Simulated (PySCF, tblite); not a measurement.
# C₂H₈O₂SeSi₂: geometry, infrared bands and NMR shifts

Wanted: the infrared bands and NMR shifts of C₂H₈O₂SeSi₂ (`[SiH3]O[Si@H]1OCC[Se]1`), by calculation.

Computed with tblite 0.8.0 and PySCF 2.14.0, with density-fitted response routines of our own, on a single molecule in the gas phase. Atoms count from 0, in the outputs and in this text.

### 1 The molecule as given

15 atoms, charge 0, multiplicity 1; geometry from: force field or distance geometry start.

Bonds of the start (Å): Si0–O1 1.72, O1–Si2 1.69, Si2–O3 1.75, O3–C4 1.40, C4–C5 1.49, C5–Se6 1.97, Se6–Si2 2.30, Si0–H7 1.48, Si0–H8 1.46, Si0–H9 1.47, Si2–H10 1.45, C4–H11 1.12, C4–H12 1.11, C5–H13 1.11, C5–H14 1.09.

### 2 Geometry optimisation with GFN2-xTB

The job: settings as JSON, then the geometry in Å.

```
{"job": {"kind": "relax", "xc": "GFN2-xTB", "basis": "xTB"}, "charge": 0, "multiplicity": 1}
Si     2.947600     0.369400    -0.332700
O      1.606000     1.130800    -1.101700
Si     0.161900     0.970900    -0.245600
O     -1.195700     0.611500    -1.286500
C     -2.148200    -0.000100    -0.470100
C     -1.738300    -1.400400    -0.144300
Se    -0.040700    -1.070800     0.800200
H      3.664600     1.424000     0.421600
H      2.565100    -0.721600     0.563600
H      3.768700    -0.204500    -1.403300
H     -0.141500     2.051800     0.678600
H     -3.121000     0.050400    -1.030400
H     -2.275000     0.635300     0.429700
H     -2.455600    -1.789200     0.602000
H     -1.602100    -2.049300    -1.008500
```

Launch:

```bash
OMP_NUM_THREADS=1 python probes_run.py task.json out
```

One launch serves the whole session: the jobs run in the order shown.

What it wrote:

```text
step      E/eV     max force
  0    -633.40468    2.729
  1    -633.72301    1.776
  2    -633.88110    1.247
  3    -633.93747    0.934
  4    -634.04500    0.565
  5    -634.06771    0.425
  6    -634.11589    0.479
  7    -634.14029    0.495
  8    -634.17395    0.576
  9    -634.19613    0.423
 10    -634.21992    0.423
 11    -634.24477    0.395
 12    -634.27362    0.476
 13    -634.29720    0.369
 14    -634.31513    0.309
 15    -634.33440    0.395
 16    -634.35753    0.479
 17    -634.37627    0.346
 18    -634.39025    0.322
 19    -634.40168    0.267
 20    -634.41317    0.384
 21    -634.42623    0.403
 22    -634.43717    0.249
 23    -634.44386    0.191
 24    -634.44837    0.156
 25    -634.45216    0.165
 26    -634.45448    0.136
 27    -634.45574    0.105
 28    -634.45701    0.096
 29    -634.45878    0.127
 30    -634.45996    0.108
 31    -634.46100    0.066
 32    -634.46166    0.075
 33    -634.46232    0.072
 34    -634.46300    0.073
 35    -634.46366    0.052
 36    -634.46418    0.049
 37    -634.46466    0.054
 38    -634.46516    0.060
 39    -634.46559    0.062
 40    -634.46588    0.051
 41    -634.46608    0.036
 42    -634.46625    0.036
 43    -634.46643    0.034
 44    -634.46660    0.039
 45    -634.46678    0.038
 46    -634.46698    0.038
 47    -634.46716    0.034
 48    -634.46729    0.028
 49    -634.46740    0.031
 50    -634.46752    0.031
 51    -634.46767    0.034
 52    -634.46785    0.031
 53    -634.46799    0.026
 54    -634.46809    0.030
 55    -634.46817    0.032
 56    -634.46824    0.024
 57    -634.46831    0.026
 58    -634.46837    0.018
 59    -634.46842    0.016
 60    -634.46846    0.017
 61    -634.46849    0.019
 62    -634.46852    0.013
 63    -634.46853    0.010
```

The steps of the relaxation: (not every step is listed)

| step | energy from step 0 (eV) | largest force (eV/Å) |
| --- | --- | --- |
| 0 | 0.0000 | 2.7291 |
| 1 | -0.3183 | 1.7756 |
| 2 | -0.4764 | 1.2470 |
| 3 | -0.5328 | 0.9336 |
| 4 | -0.6403 | 0.5648 |
| 5 | -0.6630 | 0.4251 |
| 6 | -0.7112 | 0.4786 |
| 7 | -0.7356 | 0.4952 |
| 8 | -0.7693 | 0.5755 |
| 13 | -0.8925 | 0.3692 |
| 18 | -0.9856 | 0.3220 |
| 23 | -1.0392 | 0.1913 |
| 28 | -1.0523 | 0.0960 |
| 33 | -1.0576 | 0.0724 |
| 38 | -1.0605 | 0.0604 |
| 43 | -1.0617 | 0.0341 |
| 48 | -1.0626 | 0.0283 |
| 53 | -1.0633 | 0.0263 |
| 58 | -1.0637 | 0.0181 |
| 59 | -1.0637 | 0.0157 |
| 60 | -1.0638 | 0.0169 |
| 61 | -1.0638 | 0.0190 |
| 62 | -1.0638 | 0.0128 |
| 63 | -1.0639 | 0.0096 |

Distances of close pairs at the start and the end, largest changes first:

| bond | before (Å) | after (Å) | change (Å) |
| --- | --- | --- | --- |
| Si2–O3 | 1.748 | 1.617 | -0.132 |
| Si0–O1 | 1.724 | 1.628 | -0.096 |
| O1–Si2 | 1.686 | 1.600 | -0.086 |
| Si2–Se6 | 2.303 | 2.267 | -0.036 |
| C4–H11 | 1.124 | 1.094 | -0.029 |
| C4–C5 | 1.495 | 1.520 | +0.025 |
| Si0–H7 | 1.482 | 1.461 | -0.021 |
| C5–H13 | 1.106 | 1.089 | -0.017 |

The end geometry stands in the next job.

### 3 Harmonic vibrations with GFN2-xTB

The job: settings as JSON, then the geometry in Å.

```
{"job": {"kind": "ir", "xc": "GFN2-xTB", "basis": "xTB"}, "charge": 0, "multiplicity": 1}
Si     3.158362     0.435459    -0.471608
O      1.543842     0.509245    -0.668176
Si     0.164469     0.664881     0.127709
O     -1.019575     0.704721    -0.972127
C     -2.212310     0.070627    -0.626395
C     -1.947866    -1.311301    -0.052031
Se    -0.516470    -1.149765     1.303512
H      3.569628     1.736542     0.049974
H      3.453310    -0.625598     0.487902
H      3.619267     0.153918    -1.824512
H      0.172404     1.860612     0.953869
H     -2.821866    -0.006269    -1.531915
H     -2.748386     0.684552     0.108203
H     -2.838351    -1.731384     0.412369
H     -1.580872    -1.988249    -0.824341
```

What it wrote:

```text
mode    cm-1     km/mol
  1      32.8      1.36
  2      52.6      0.89
  3      53.0      3.01
  4     102.7      1.88
  5     177.2      6.22
  6     206.3      6.10
  7     244.9      9.44
  8     294.8      9.21
  9     379.6     46.96
 10     479.8     12.37
 11     573.9      1.77
 12     598.0      8.95
 13     605.2     38.81
 14     621.9    228.28
 15     668.6    124.28
 16     730.9    374.38
 17     745.2    191.64
 18     778.4    205.51
 19     814.2    432.06
 20     825.3     50.93
 21     830.2     36.90
 22     975.8     14.06
 23     989.4      6.32
 24    1100.5    761.00
 25    1106.5     17.18
 26    1150.7     32.40
 27    1180.1      3.96
 28    1235.7     49.62
 29    1325.2      7.42
 30    1428.9      3.89
 31    1481.1      1.15
 32    2266.8    315.27
 33    2283.2    153.18
 34    2312.2    201.68
 35    2333.0    314.16
 36    2905.6     40.59
 37    2949.2     33.22
 38    2973.5     16.67
 39    3000.2     11.99
```

The strongest bands and the atoms that carry them (share of the mass-weighted mode):

| cm⁻¹ | km/mol | atoms |
| --- | --- | --- |
| 622 | 228.3 | H10 67 %, H7 12 % |
| 731 | 374.4 | H10 72 %, Si2 10 % |
| 778 | 205.5 | H8 47 %, H7 37 % |
| 814 | 432.1 | H7 29 %, H8 27 %, H9 21 %, Si0 12 % |
| 1100 | 761.0 | O1 68 %, Si2 17 % |
| 2267 | 315.3 | H7 52 %, H8 43 % |
| 2312 | 201.7 | H9 96 % |
| 2333 | 314.2 | H10 96 % |

### 4 Nuclear shieldings: PBE0/pcSseg-1

The job, as its differences from that of step 3:

```diff
@@ -1,2 +1,2 @@
-{"job": {"kind": "ir", "xc": "GFN2-xTB", "basis": "xTB"}, "charge": 0, "multiplicity": 1}
+{"job": {"kind": "nmr", "xc": "PBE0", "basis": "pcSseg-1"}, "charge": 0, "multiplicity": 1}
 Si     3.158362     0.435459    -0.471608
```

Level: GIAO PBE0/pcSseg-1 NMR shielding, non-relativistic, gas phase.

What it wrote:

```text
coarse grid: 60656 points
cycle   1  E = -3210.8925444982  dE =  3.121e-02  |g| = 1.152e+00  |ddm| = 3.761e+00
cycle   2  E = -3210.5963663332  dE =  2.962e-01  |g| = 1.615e+00  |ddm| = 1.938e+00
cycle   3  E = -3211.0504029801  dE = -4.540e-01  |g| = 2.374e-01  |ddm| = 1.502e+00
cycle   4  E = -3211.0606763040  dE = -1.027e-02  |g| = 4.322e-02  |ddm| = 2.288e-01
cycle   5  E = -3211.0609735502  dE = -2.972e-04  |g| = 2.181e-02  |ddm| = 6.039e-02
cycle   6  E = -3211.0610704145  dE = -9.686e-05  |g| = 4.097e-03  |ddm| = 1.965e-02
cycle   7  E = -3211.0610726021  dE = -2.188e-06  |g| = 1.939e-03  |ddm| = 4.910e-03
final grid: 124736 points
cycle   8  E = -3211.0611255685  dE =  7.356e-07  |g| = 2.772e-03  |ddm| = 4.981e-03
cycle   9  E = -3211.0611237000  dE =  1.869e-06  |g| = 4.187e-03  |ddm| = 6.463e-03
cycle  10  E = -3211.0611271988  dE = -3.499e-06  |g| = 3.284e-04  |ddm| = 3.699e-03
cycle  11  E = -3211.0611272225  dE = -2.371e-08  |g| = 1.534e-05  |ddm| = 3.033e-04
cycle  12  E = -3211.0611272226  dE = -4.638e-11  |g| = 3.981e-06  |ddm| = 2.005e-05
converged SCF energy = -3211.0611272226

GIAO shielding tensors (ppm)
atom      isotropic    diamagn.    paramagn.     s11        s22        s33       span
  0 Si     390.654     879.330    -488.676    356.531    360.710    454.723     98.192
  1 O      273.427     399.848    -126.421    214.078    285.427    320.776    106.697
  2 Si     357.117     880.685    -523.568    310.299    375.059    385.994     75.695
  3 O      258.303     397.049    -138.746    202.527    257.829    314.553    112.026
  4 C      119.094     241.426    -122.332     86.236    120.322    150.723     64.487
  5 C      149.853     250.156    -100.303    115.194    162.862    171.503     56.309
  6 Se    1935.739    3004.574   -1068.834   1652.306   1880.729   2274.183    621.878
  7 H       26.497      28.285      -1.788     22.851     24.758     31.882      9.031
  8 H       26.553      29.227      -2.673     22.391     26.175     31.095      8.703
  9 H       26.589      28.342      -1.753     22.722     24.755     32.291      9.569
 10 H       26.039      29.938      -3.899     21.424     23.820     32.873     11.450
 11 H       27.258      27.135       0.123     21.661     26.000     34.111     12.450
 12 H       28.048      28.616      -0.568     22.634     26.067     35.442     12.808
 13 H       29.063      29.522      -0.459     22.599     26.681     37.908     15.310
 14 H       28.358      30.765      -2.407     21.925     25.826     37.323     15.398
```

It took 74 s on 1 thread of Arm Neoverse N1, shared host; peak memory 0.81 GiB.

The references, computed at this level on geometries of the same kind, shield at (ppm): ¹H TMS 31.72, ¹³C TMS 186.9, ²⁹Si TMS 349.2, ¹⁷O H2O 336.1, ⁷⁷Se Me2Se 1758. Their shielding less the atom's gives the shift. The references are single molecules in the gas phase, so shifts against H2O, NH3, PH3, H3PO4 or CFCl3 are not on the usual liquid scales and can be off by tens of ppm. Atoms listed in one row are averaged.

| atoms | environment | σ (ppm) | δ (ppm) |
| --- | --- | --- | --- |
| C4 | sp3 CH2 bonded to O | 119.1 | 67.8 |
| C5 | sp3 CH2 bonded to Se | 149.9 | 37.1 |
| H10 | hydrogen on a silicon bonded to 2 O, Se, in a 5-membered ring | 26.04 | 5.68 |
| H7, H8, H9 | hydrogen on a silicon bonded to O | 26.55 | 5.17 |
| H11 | hydrogen on an sp3 CH2 bonded to O | 27.26 | 4.46 |
| H12 | hydrogen on an sp3 CH2 bonded to O | 28.05 | 3.67 |
| H14 | hydrogen on an sp3 CH2 bonded to Se | 28.36 | 3.36 |
| H13 | hydrogen on an sp3 CH2 bonded to Se | 29.06 | 2.65 |
| Si2 | silicon bonded to 2 O, Se, H, in a 5-membered ring | 357.1 | -8.0 |
| Si0 | silicon bonded to O, 3 H | 390.7 | -41.5 |
| O3 | oxygen bonded to C, Si, in a 5-membered ring | 258.3 | 77.8 |
| O1 | oxygen bonded to 2 Si | 273.4 | 62.7 |
| Se6 | selenium bonded to C, Si, in a 5-membered ring | 1936 | -177 |

Charges from the same density, by scheme (e):

| atoms | Mulliken | IAO | Hirshfeld | ESP fit |
| --- | --- | --- | --- | --- |
| Si0 | 0.72 | 0.88 | 0.40 | 0.58 |
| O1 | -0.70 | -0.88 | -0.30 | -0.42 |
| Si2 | 1.09 | 1.20 | 0.41 | 0.67 |
| O3 | -0.59 | -0.64 | -0.23 | -0.36 |
| C4 | 0.09 | -0.05 | 0.00 | -0.06 |
| C5 | -0.29 | -0.37 | -0.08 | -0.37 |
| Se6 | -0.43 | -0.18 | -0.08 | -0.24 |

Mayer bond orders: Si0–O1 0.89, O1–Si2 1.01, Si2–O3 1.01, O3–C4 0.89, C4–C5 1.01, C5–Se6 1.00, Se6–Si2 0.89.

Ring of atoms Si2, O3, C4, C5, Se6: NICS(0) -8.4, NICS(1) -4.1, NICS(1)zz -2.9 ppm (means of both faces).

Orbitals, density, ELF and potential are computed afterwards from the orbital file.

Frontier orbitals at PBE0/pcSseg-1, with the share of their density that lies nearest to each atom:

| orbital | energy (eV) | lies on |
| --- | --- | --- |
| HOMO | -6.64 | Se6 81 % |
| LUMO | -0.14 | Se6 23 %; C5 12 %; Si2 9 % |

ELF in a plane through or near 5 of the atoms.

Ten even steps from '0' (0.00) to '9' (1.00):
```
0000000000000000000000000000
0000000000000000000000000000
0000000000000000000000000000
0000000000013200000000000000
0000011000058500000310000000
0003899500059720007995000000
0018999800037532029998000000
0039999911220204139996000000
0029999824646633137861000000
0004896216772503035300000000
0000241115662254157544100000
0000144332322664561799700000
0000289991001565661899910000
0000399992002676355799700000
0000289993004776112367200000
0000037870002553000000000000
0000000100000121000000000000
0000000000000000000000000000
0000000000000000000000000000
0000000000000000000000000000
```
The map spans 12.9 Å across and 8.7 Å up, centred on the molecule. Atoms in the plane (x, y in Å): Si2 (-0.3, 0.6), C5 (2.2, -0.9), H7 (-3.9, 0.9), H12 (2.5, 1.3), H13 (3.2, -1.1).

log10 of the density (e/Å³) in the same plane.

Values, 10 rows by 14 columns:
```
-4.0 -4.0 -4.0 -4.0 -4.0 -4.0 -4.0 -4.0 -4.0 -4.0 -4.0 -4.0 -4.0 -4.0
-4.0 -4.0 -4.0 -3.8 -3.9 -3.2 -2.8 -2.9 -3.6 -3.6 -3.8 -4.0 -4.0 -4.0
-4.0 -3.4 -2.6 -2.4 -2.8 -2.2 -1.5 -1.8 -2.4 -2.1 -2.3 -3.4 -4.0 -4.0
-4.0 -2.5 -1.2 -0.8 -1.6 -1.2 -0.4 -0.6 -1.1 -0.4 -0.7 -2.5 -4.0 -4.0
-3.8 -2.3 -0.8  0.0 -0.7 -0.3  1.1  0.4 -0.7 -0.1 -0.8 -2.5 -3.9 -4.0
-4.0 -2.5 -1.2 -0.2 -0.4 -0.2 -0.5 -0.4 -0.6  0.0 -0.6 -1.9 -3.4 -4.0
-4.0 -2.9 -1.5 -0.1 -0.3 -1.3 -1.1 -0.6 -0.3  0.4  0.2 -1.4 -3.2 -4.0
-4.0 -3.2 -2.1 -0.9 -1.0 -2.2 -1.6 -1.0 -0.9 -0.8 -1.1 -2.1 -3.6 -4.0
-4.0 -4.0 -3.1 -2.5 -2.6 -3.2 -2.6 -2.1 -2.1 -2.4 -2.8 -3.6 -4.0 -4.0
-4.0 -4.0 -4.0 -3.8 -3.9 -4.0 -4.0 -3.6 -3.6 -3.9 -4.0 -4.0 -4.0 -4.0
```
The map spans 12.9 Å across and 8.7 Å up, centred on the molecule. Atoms in the plane (x, y in Å): Si2 (-0.3, 0.6), C5 (2.2, -0.9), H7 (-3.9, 0.9), H12 (2.5, 1.3), H13 (3.2, -1.1).

On the surface of density 0.002 e/bohr³ the electrostatic potential runs from -1.23 V near O3 to 1.67 V near Si0.

### 5 Outcome

| quantity | value |
| --- | --- |
| strongest single infrared mode (GFN2-xTB) | 1100 cm⁻¹, 761 km/mol |
| zero-point energy (GFN2-xTB) | 61.2 kcal/mol |
| ¹³C shifts against TMS (PBE0/pcSseg-1) | 67.8, 37.1 ppm |
| ¹H shifts against TMS (PBE0/pcSseg-1, means over atoms taken as alike) | 5.68, 5.17, 4.46, 3.67, 3.36, 2.65 ppm |
| ²⁹Si shifts against TMS (PBE0/pcSseg-1) | -8.0, -41.5 ppm |
| ¹⁷O shifts against H2O (PBE0/pcSseg-1) | 77.8, 62.7 ppm |
| ⁷⁷Se shifts against Me2Se (PBE0/pcSseg-1) | -177 ppm |
| surface potential, least and greatest | -1.23 V and 1.67 V |

The optimisation took 63 steps and gained 1.064 eV; among the close pairs (by a distance rule), Si2–O3 changed most, from 1.748 to 1.617 Å. All 39 modes are real, so the xTB geometry is a minimum. The strongest single mode, at 1100 cm⁻¹, moves mainly O1. GFN2-xTB is a fitted tight-binding method: band positions and strengths are rough. Its intensities can rank the bands wrongly. The most deshielded carbon is C4 (sp3 CH2 bonded to O), at 67.8 ppm: deshielded by the electronegative neighbour. At PBE0/pcSseg-1: Shielding is most anisotropic at Se6 (span 622 ppm, paramagnetic term -1069 ppm). Spin-orbit coupling is left out, which matters for shieldings and couplings at and beside the heavy atoms.
